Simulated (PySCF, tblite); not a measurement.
# C₅H₁₀O₂: Lewis adducts, NMR shifts, part 2 of 4

tblite 0.8.0 and PySCF 2.14.0. Atoms count from 0. The steps go on from the part before.

## Step 9: Single point (C₅H₁₁O₂−): wB97X-D3(BJ)/ma-def2-SVP

Geometry: PBE0-D3(BJ)/ma-def2-SVP.

The job: settings as JSON, then the geometry in Å.

```
{"job": {"kind": "sp", "xc": "wB97X", "basis": "ma-def2-SVP", "d3": "d3bj", "grid": 2}, "charge": -1, "multiplicity": 1}
C     -2.683732    -0.320729    -0.001077
C     -1.480510     0.561021     0.301445
C     -0.157311     0.007812    -0.195840
C      1.027741     0.927393     0.197562
O      1.170486     1.120610     1.462871
O      2.242246     0.303230    -0.496373
C      2.924125    -0.598101     0.299075
H     -2.564174    -1.320179     0.451595
H     -3.625788     0.107382     0.385354
H     -2.809899    -0.472842    -1.087400
H     -1.380595     0.724295     1.387969
H     -1.638036     1.564612    -0.138726
H     -0.177558    -0.127207    -1.294540
H      0.020481    -0.985360     0.258487
H      3.977001    -0.658944    -0.039555
H      2.900406    -0.276132     1.358817
H      2.505630    -1.632681     0.253066
H      0.942993     1.860316    -0.443915
```

The log of the run:

```text
coarse grid: 14424 points
cycle   1  E = -347.2279967254  dE =  7.995e-01  |g| = 9.958e-01  |ddm| = 4.415e+00
cycle   2  E = -347.1350483933  dE =  9.295e-02  |g| = 1.273e+00  |ddm| = 3.648e+00
cycle   3  E = -347.4399081305  dE = -3.049e-01  |g| = 1.089e-01  |ddm| = 2.575e+00
cycle   4  E = -347.4415562596  dE = -1.648e-03  |g| = 6.996e-02  |ddm| = 2.522e-01
cycle   5  E = -347.4424879476  dE = -9.317e-04  |g| = 1.106e-02  |ddm| = 1.198e-01
cycle   6  E = -347.4425182768  dE = -3.033e-05  |g| = 3.526e-03  |ddm| = 5.849e-02
cycle   7  E = -347.4425223866  dE = -4.110e-06  |g| = 6.269e-04  |ddm| = 2.651e-02
final grid: 137552 points
cycle   8  E = -347.5046030419  dE = -2.778e-05  |g| = 7.117e-03  |ddm| = 4.845e-02
cycle   9  E = -347.5046013088  dE =  1.733e-06  |g| = 8.070e-03  |ddm| = 1.798e-02
cycle  10  E = -347.5046129113  dE = -1.160e-05  |g| = 2.938e-04  |ddm| = 7.814e-03
cycle  11  E = -347.5046129428  dE = -3.156e-08  |g| = 1.900e-04  |ddm| = 2.583e-03
cycle  12  E = -347.5046129533  dE = -1.048e-08  |g| = 5.222e-05  |ddm| = 9.464e-04
cycle  13  E = -347.5046129542  dE = -8.557e-10  |g| = 2.528e-05  |ddm| = 4.328e-04
converged SCF energy = -347.5046129542
```

It took 11 s on 1 thread of Arm Neoverse V1, shared host; peak memory 0.9 GiB.

## Step 10: Single point (C₅H₁₁O₂−): wB97X-D3(BJ)/ma-def2-SVP in dichloromethane

Geometry: PBE0-D3(BJ)/ma-def2-SVP.

The job, as its differences from that of step 9:

```diff
@@ -1,2 +1,2 @@
-{"job": {"kind": "sp", "xc": "wB97X", "basis": "ma-def2-SVP", "d3": "d3bj", "grid": 2}, "charge": -1, "multiplicity": 1}
+{"job": {"kind": "sp", "xc": "wB97X", "basis": "ma-def2-SVP", "d3": "d3bj", "grid": 2, "solvent": "dichloromethane"}, "charge": -1, "multiplicity": 1}
 C     -2.683732    -0.320729    -0.001077
```

The log of the run:

```text
final grid: 137552 points
cycle   1  E = -347.5929006072  dE = -3.679e-03  |g| = 3.686e-02  |ddm| = 7.173e-01
cycle   2  E = -347.5932135440  dE = -3.129e-04  |g| = 3.332e-02  |ddm| = 1.802e-01
cycle   3  E = -347.5934348575  dE = -2.213e-04  |g| = 6.637e-03  |ddm| = 5.062e-02
cycle   4  E = -347.5934587720  dE = -2.391e-05  |g| = 3.563e-03  |ddm| = 4.348e-02
cycle   5  E = -347.5934630509  dE = -4.279e-06  |g| = 8.002e-04  |ddm| = 1.649e-02
cycle   6  E = -347.5934632904  dE = -2.396e-07  |g| = 3.773e-04  |ddm| = 4.322e-03
cycle   7  E = -347.5934633496  dE = -5.914e-08  |g| = 1.005e-04  |ddm| = 2.193e-03
cycle   8  E = -347.5934633594  dE = -9.843e-09  |g| = 3.076e-05  |ddm| = 1.376e-03
converged SCF energy = -347.5934633594
```

It took 11 s on 1 thread of Arm Neoverse V1, shared host; peak memory 1.1 GiB.

## Step 11: Single point (C₅H₁₀O₂): wB97X-D3(BJ)/ma-def2-SVP in dichloromethane

Geometry: PBE0-D3(BJ)/ma-def2-SVP.

The job: settings as JSON, then the geometry in Å.

```
{"job": {"kind": "sp", "xc": "wB97X", "basis": "ma-def2-SVP", "d3": "d3bj", "grid": 2, "solvent": "dichloromethane"}, "charge": 0, "multiplicity": 1}
C     -2.877333     0.111969    -0.090946
C     -1.519102     0.554765     0.428694
C     -0.382814    -0.298041    -0.108065
C      0.975692     0.132560     0.374535
O      1.205931     1.099386     1.055757
O      1.932585    -0.701979    -0.054152
C      3.260483    -0.389547     0.332687
H     -3.096379    -0.931143     0.188325
H     -3.684544     0.739208     0.315418
H     -2.929458     0.176283    -1.189673
H     -1.503919     0.522191     1.529949
H     -1.333644     1.607934     0.164536
H     -0.358625    -0.281948    -1.211761
H     -0.512584    -1.360555     0.158859
H      3.533973     0.625415     0.009461
H      3.372750    -0.450385     1.425252
H      3.904239    -1.130333    -0.155043
```

The log of the run:

```text
final grid: 132176 points
cycle   1  E = -346.9179860829  dE = -6.325e-04  |g| = 2.403e-02  |ddm| = 2.625e-01
cycle   2  E = -346.9179944799  dE = -8.397e-06  |g| = 2.665e-02  |ddm| = 6.002e-02
cycle   3  E = -346.9181237058  dE = -1.292e-04  |g| = 3.349e-03  |ddm| = 2.729e-02
cycle   4  E = -346.9181282870  dE = -4.581e-06  |g| = 1.602e-03  |ddm| = 1.295e-02
cycle   5  E = -346.9181289937  dE = -7.067e-07  |g| = 4.088e-04  |ddm| = 3.331e-03
cycle   6  E = -346.9181290525  dE = -5.886e-08  |g| = 9.126e-05  |ddm| = 1.135e-03
cycle   7  E = -346.9181290573  dE = -4.810e-09  |g| = 3.936e-05  |ddm| = 4.994e-04
converged SCF energy = -346.9181290573
```

It took 9 s on 1 thread of Arm Neoverse V1, shared host; peak memory 1.1 GiB.

## Step 12: Relaxing the molecule with GFN2-xTB

This step treats C5H11O3−, `CCC[C@]([O-])(O)OC`.

The job: settings as JSON, then the geometry in Å.

```
{"job": {"kind": "relax", "xc": "GFN2-xTB", "basis": "xTB"}, "charge": -1, "multiplicity": 1}
C     -2.861100     0.105900    -0.096200
C     -1.529800     0.563400     0.405700
C     -0.365400    -0.305700    -0.104900
C      0.973200     0.147200     0.353900
O      1.202700     1.095500     1.067100
O      1.921600    -0.703700    -0.062900
C      3.260900    -0.383700     0.321700
H     -3.084900    -0.922100     0.193300
H     -3.675500     0.732400     0.314200
H     -2.938800     0.173600    -1.184400
H     -1.510800     0.518200     1.523100
H     -1.342100     1.601200     0.164400
H     -0.369800    -0.279600    -1.195200
H     -0.505200    -1.362500     0.150000
H      3.526500     0.642300     0.010000
H      3.366400    -0.448500     1.446300
H      3.905400    -1.124200    -0.152000
O      1.309900     0.942100    -0.787400
H      1.534700     1.502200    -1.541500
```

The log of the run:

```text
step      E/eV     max force
  0    -776.57437   11.441
  1    -778.48980   11.294
  2    -779.47627    3.591
  3    -779.82395    2.887
  4    -780.15556    2.192
  5    -780.43572    2.047
  6    -780.60365    1.488
  7    -780.86353    1.306
  8    -780.94485    1.303
  9    -781.10804    1.453
 10    -781.18218    1.433
 11    -781.27506    1.225
 12    -781.35242    0.677
 13    -781.39009    0.533
 14    -781.40543    0.459
 15    -781.42713    0.312
 16    -781.43695    0.286
 17    -781.44430    0.231
 18    -781.44954    0.226
 19    -781.45498    0.190
 20    -781.45893    0.177
 21    -781.46146    0.110
 22    -781.46296    0.089
 23    -781.46438    0.102
 24    -781.46584    0.114
 25    -781.46712    0.096
 26    -781.46825    0.079
 27    -781.46944    0.079
 28    -781.47085    0.115
 29    -781.47249    0.142
 30    -781.47419    0.105
 31    -781.47588    0.107
 32    -781.47777    0.119
 33    -781.48021    0.168
 34    -781.48325    0.193
 35    -781.48655    0.147
 36    -781.49019    0.155
 37    -781.49483    0.174
 38    -781.50064    0.275
 39    -781.50701    0.271
 40    -781.51317    0.191
 41    -781.51891    0.180
 42    -781.52453    0.217
 43    -781.52877    0.305
 44    -781.52564    0.374
 45    -781.53524    0.144
 46    -781.53713    0.108
 47    -781.54108    0.121
 48    -781.54253    0.118
 49    -781.54568    0.163
 50    -781.54728    0.111
 51    -781.54980    0.152
 52    -781.55289    0.231
 53    -781.55624    0.215
 54    -781.55910    0.127
 55    -781.56153    0.131
 56    -781.56388    0.137
 57    -781.56614    0.194
 58    -781.56912    0.186
 59    -781.57246    0.131
 60    -781.57766    0.173
 61    -781.58063    0.172
 62    -781.58600    0.205
 63    -781.59198    0.233
 64    -781.59763    0.219
 65    -781.60325    0.136
 66    -781.60539    0.132
 67    -781.60771    0.103
 68    -781.60944    0.091
 69    -781.61123    0.085
 70    -781.61232    0.079
 71    -781.61321    0.074
 72    -781.61399    0.074
 73    -781.61463    0.064
 74    -781.61498    0.048
 75    -781.61520    0.036
 76    -781.61538    0.036
 77    -781.61558    0.029
 78    -781.61576    0.041
 79    -781.61591    0.035
 80    -781.61603    0.029
 81    -781.61615    0.026
 82    -781.61628    0.027
 83    -781.61642    0.027
 84    -781.61656    0.034
 85    -781.61671    0.035
 86    -781.61687    0.030
 87    -781.61701    0.023
 88    -781.61710    0.019
 89    -781.61715    0.015
 90    -781.61718    0.014
 91    -781.61723    0.014
 92    -781.61728    0.014
 93    -781.61733    0.013
 94    -781.61737    0.015
 95    -781.61741    0.017
 96    -781.61745    0.019
 97    -781.61752    0.022
 98    -781.61761    0.024
 99    -781.61773    0.022
100    -781.61786    0.025
101    -781.61798    0.031
102    -781.61810    0.031
103    -781.61820    0.028
104    -781.61827    0.023
105    -781.61832    0.019
106    -781.61836    0.015
107    -781.61841    0.012
108    -781.61844    0.009
```

Along the way: (not every step is listed)

```
step  energy from step 0 (eV)  largest force (eV/Å)
   0                   0.0000               11.4413
   1                  -1.9154               11.2944
   2                  -2.9019                3.5908
   3                  -3.2496                2.8873
   4                  -3.5812                2.1923
   5                  -3.8613                2.0469
   6                  -4.0293                1.4881
   7                  -4.2892                1.3064
   8                  -4.3705                1.3035
  17                  -4.8699                0.2310
  26                  -4.8939                0.0790
  35                  -4.9122                0.1471
  44                  -4.9513                0.3737
  53                  -4.9819                0.2150
  62                  -5.0116                0.2048
  71                  -5.0388                0.0736
  80                  -5.0417                0.0292
  89                  -5.0428                0.0148
  98                  -5.0432                0.0236
 103                  -5.0438                0.0277
 104                  -5.0439                0.0226
 105                  -5.0439                0.0187
 106                  -5.0440                0.0147
 107                  -5.0440                0.0117
 108                  -5.0441                0.0089
```

Close pairs (by a distance rule), those that changed most:

```
  bond  before (Å)  after (Å)  change (Å)
 C3–O5       1.341      1.530      +0.189
 C2–C3       1.486      1.553      +0.067
 C3–O4       1.209      1.262      +0.053
 O5–C6       1.430      1.385      -0.044
C3–O17       1.431      1.463      +0.032
 C0–C1       1.495      1.525      +0.031
C6–H15       1.131      1.102      -0.029
C1–H10       1.118      1.092      -0.026
```

The next job starts from the end point, and lists it.

## Step 13: Vibrational analysis with GFN2-xTB

The job: settings as JSON, then the geometry in Å.

```
{"job": {"kind": "ir", "xc": "GFN2-xTB", "basis": "xTB"}, "charge": -1, "multiplicity": 1}
C     -2.880272    -0.044543     0.009861
C     -1.520223     0.621613     0.190157
C     -0.364560    -0.274191    -0.224077
C      0.986521     0.412111     0.116409
O      1.198608     0.767780     1.308053
O      1.981968    -0.624530    -0.408008
C      3.221196    -0.537045     0.205020
H     -2.949563    -0.943883     0.620340
H     -3.687916     0.629692     0.298801
H     -3.027711    -0.329912    -1.031164
H     -1.368073     0.893451     1.236818
H     -1.475285     1.538837    -0.400268
H     -0.378575    -0.479322    -1.293972
H     -0.394409    -1.217112     0.323331
H      3.953945     0.006601    -0.418091
H      3.093804    -0.004889     1.161621
H      3.606340    -1.546933     0.398323
O      1.105320     1.507407    -0.846610
H      1.716791     2.118994    -0.421484
```

The log of the run:

```text
mode    cm-1     km/mol
  1      49.8      5.62
  2      74.4      2.36
  3      84.2      0.23
  4     133.2      2.38
  5     199.1      2.37
  6     226.1      0.12
  7     258.5     23.21
  8     312.4     26.58
  9     319.3     29.63
 10     343.3     27.16
 11     382.9      3.84
 12     463.8      3.56
 13     513.7     50.58
 14     601.6    140.48
 15     749.8     74.16
 16     763.3    320.45
 17     794.8    100.02
 18     884.6     25.55
 19     930.9     91.63
 20     964.8     70.05
 21    1077.2     65.85
 22    1080.5     12.55
 23    1092.4    103.07
 24    1131.0     13.88
 25    1143.9     11.51
 26    1152.0     37.10
 27    1156.0     10.91
 28    1216.9      2.15
 29    1250.7      6.54
 30    1263.4      6.57
 31    1339.3     11.70
 32    1368.7     20.84
 33    1398.8      0.38
 34    1471.9    241.86
 35    1473.5    140.56
 36    1481.9    113.48
 37    1499.0      2.65
 38    1501.5     17.57
 39    1511.9      0.07
 40    1517.2      0.09
 41    2779.4    166.11
 42    2833.0     43.10
 43    2875.7    158.03
 44    2969.0      0.45
 45    2979.2     57.04
 46    2979.5     55.32
 47    2987.0     35.25
 48    2991.4    114.66
 49    3005.7    124.41
 50    3014.0     69.32
 51    3555.4      4.67
ZPE 407.614  H(298)-E 437.000  G(298)-E 317.069 kJ/mol  S 402.25 J/(mol K)
```

Which atoms move in the most intense modes:

```
cm⁻¹  km/mol                                  atoms
 602   140.5     O5 24 %, C2 18 %, O4 16 %, C3 13 %
 763   320.4              C3 58 %, C2 13 %, O4 11 %
1472   241.9   C3 26 %, H12 17 %, H13 15 %, O4 13 %
1474   140.6            H13 29 %, H12 28 %, C3 16 %
2779   166.1                               H14 87 %
2876   158.0                               H16 88 %
2991   114.7  H12 37 %, H10 17 %, H8 15 %, H11 14 %
3006   124.4                       H9 55 %, H7 27 %
```

## Step 14: Geometry optimisation at PBE0-D3(BJ)/ma-def2-SVP

This step treats C₅H₁₁O₃−, `CCC[C@]([O-])(O)OC`.

The job, as its differences from that of step 13:

```diff
@@ -1,2 +1,2 @@
-{"job": {"kind": "ir", "xc": "GFN2-xTB", "basis": "xTB"}, "charge": -1, "multiplicity": 1}
+{"job": {"xc": "PBE0", "basis": "ma-def2-SVP", "d3": "d3bj", "grid": 1, "kind": "geom"}, "charge": -1, "multiplicity": 1}
 C     -2.880272    -0.044543     0.009861
```

The log of the run:

```text
step   0  E = -422.09773331  max force = 0.019234
step   1  E = -422.10159880  max force = 0.003568
step   2  E = -422.10195715  max force = 0.002352
step   3  E = -422.10208298  max force = 0.002355
step   4  E = -422.10214489  max force = 0.000567
step   5  E = -422.10216685  max force = 0.000437
step   6  E = -422.10217583  max force = 0.000463
step   7  E = -422.10216863  max force = 0.000235
step   8  E = -422.10217295  max force = 0.000269
step   9  E = -422.10217932  max force = 0.000174
optimisation converged
```

Wall time 2.8 min (1 thread of Arm Neoverse V1, shared host); peak memory 0.82 GiB.

The steps of the relaxation:

```
step  energy from step 0 (eV)  largest force component (eV/Å)
   0                   0.0000                          0.9891
   1                  -0.1052                          0.1835
   2                  -0.1149                          0.1209
   3                  -0.1184                          0.1211
   4                  -0.1200                          0.0292
   5                  -0.1206                          0.0225
   6                  -0.1209                          0.0238
   7                  -0.1207                          0.0121
   8                  -0.1208                          0.0138
   9                  -0.1210                          0.0089
```

Distances of close pairs at the start and the end, largest changes first:

```
  bond  before (Å)  after (Å)  change (Å)
 C3–O5       1.530      1.479      -0.051
 C3–O4       1.262      1.284      +0.023
C2–H12       1.089      1.104      +0.015
 C0–H7       1.089      1.104      +0.015
 C0–H9       1.089      1.104      +0.015
 C0–H8       1.091      1.104      +0.013
C2–H13       1.091      1.104      +0.013
C1–H11       1.092      1.104      +0.012
```

The next job starts from the end point, and lists it.

```
                         at the end point                value
  point group (found at 0.08 Å tolerance)                   C1
rotational constants (GHz, main isotopes)  4.417, 1.073, 1.035
```

## Step 15: Single point (C5H11O3−): wB97X-D3(BJ)/ma-def2-SVP

Geometry: PBE0-D3(BJ)/ma-def2-SVP.

The job: settings as JSON, then the geometry in Å.

```
{"job": {"kind": "sp", "xc": "wB97X", "basis": "ma-def2-SVP", "d3": "d3bj", "grid": 2}, "charge": -1, "multiplicity": 1}
C     -2.878426     0.179433    -0.214620
C     -1.485387     0.731164     0.055084
C     -0.371592    -0.265861    -0.203991
C      1.007910     0.274155     0.227412
O      1.112287     0.690011     1.437838
O      1.899543    -0.851486    -0.124631
C      3.197315    -0.687256     0.329405
H     -3.085551    -0.702533     0.416153
H     -3.668015     0.923809    -0.010566
H     -2.990712    -0.142300    -1.264777
H     -1.396821     1.060982     1.104049
H     -1.309874     1.628358    -0.563296
H     -0.338451    -0.553306    -1.269674
H     -0.544133    -1.185953     0.380438
H      3.745305     0.097650    -0.234971
H      3.217254    -0.409833     1.400833
H      3.733422    -1.643282     0.191375
O      1.365532     1.332390    -0.731633
H      1.618406     2.028739    -0.114838
```

The log of the run:

```text
coarse grid: 15512 points
cycle   1  E = -422.3796925104  dE =  1.063e+00  |g| = 1.118e+00  |ddm| = 4.787e+00
cycle   2  E = -422.3616614878  dE =  1.803e-02  |g| = 1.241e+00  |ddm| = 3.728e+00
cycle   3  E = -422.6364058410  dE = -2.747e-01  |g| = 9.801e-02  |ddm| = 2.343e+00
cycle   4  E = -422.6376767201  dE = -1.271e-03  |g| = 6.263e-02  |ddm| = 2.303e-01
cycle   5  E = -422.6384206840  dE = -7.440e-04  |g| = 1.038e-02  |ddm| = 1.047e-01
cycle   6  E = -422.6384444570  dE = -2.377e-05  |g| = 2.871e-03  |ddm| = 3.740e-02
cycle   7  E = -422.6384468140  dE = -2.357e-06  |g| = 6.523e-04  |ddm| = 1.163e-02
final grid: 148760 points
cycle   8  E = -422.7195211535  dE = -3.685e-05  |g| = 8.355e-03  |ddm| = 6.038e-02
cycle   9  E = -422.7195207324  dE =  4.211e-07  |g| = 8.855e-03  |ddm| = 1.625e-02
cycle  10  E = -422.7195344343  dE = -1.370e-05  |g| = 3.047e-04  |ddm| = 9.118e-03
cycle  11  E = -422.7195344667  dE = -3.236e-08  |g| = 2.245e-04  |ddm| = 1.834e-03
cycle  12  E = -422.7195344791  dE = -1.244e-08  |g| = 4.995e-05  |ddm| = 5.508e-04
cycle  13  E = -422.7195344801  dE = -9.117e-10  |g| = 2.351e-05  |ddm| = 2.652e-04
converged SCF energy = -422.7195344801
```

Wall time 14 s (1 thread of Arm Neoverse V1, shared host); peak memory 0.98 GiB.

## Step 16: Single point (C5H11O3−): wB97X-D3(BJ)/ma-def2-SVP in dichloromethane

Geometry: PBE0-D3(BJ)/ma-def2-SVP.

The job, as its differences from that of step 15:

```diff
@@ -1,2 +1,2 @@
-{"job": {"kind": "sp", "xc": "wB97X", "basis": "ma-def2-SVP", "d3": "d3bj", "grid": 2}, "charge": -1, "multiplicity": 1}
+{"job": {"kind": "sp", "xc": "wB97X", "basis": "ma-def2-SVP", "d3": "d3bj", "grid": 2, "solvent": "dichloromethane"}, "charge": -1, "multiplicity": 1}
 C     -2.878426     0.179433    -0.214620
```

The log of the run:

```text
final grid: 148760 points
cycle   1  E = -422.8070708371  dE = -3.115e-03  |g| = 3.250e-02  |ddm| = 6.392e-01
cycle   2  E = -422.8073415887  dE = -2.708e-04  |g| = 2.496e-02  |ddm| = 1.588e-01
cycle   3  E = -422.8074714017  dE = -1.298e-04  |g| = 5.773e-03  |ddm| = 4.305e-02
cycle   4  E = -422.8074853232  dE = -1.392e-05  |g| = 3.253e-03  |ddm| = 3.197e-02
cycle   5  E = -422.8074882305  dE = -2.907e-06  |g| = 6.083e-04  |ddm| = 1.154e-02
cycle   6  E = -422.8074883358  dE = -1.054e-07  |g| = 2.498e-04  |ddm| = 2.498e-03
cycle   7  E = -422.8074883532  dE = -1.731e-08  |g| = 6.712e-05  |ddm| = 1.100e-03
cycle   8  E = -422.8074883550  dE = -1.862e-09  |g| = 2.142e-05  |ddm| = 5.552e-04
converged SCF energy = -422.8074883550
```

Run time: 14 s. Hardware: 1 thread of Arm Neoverse V1, shared host; peak memory 1.2 GiB.

(Continued in part 3 of 4.)
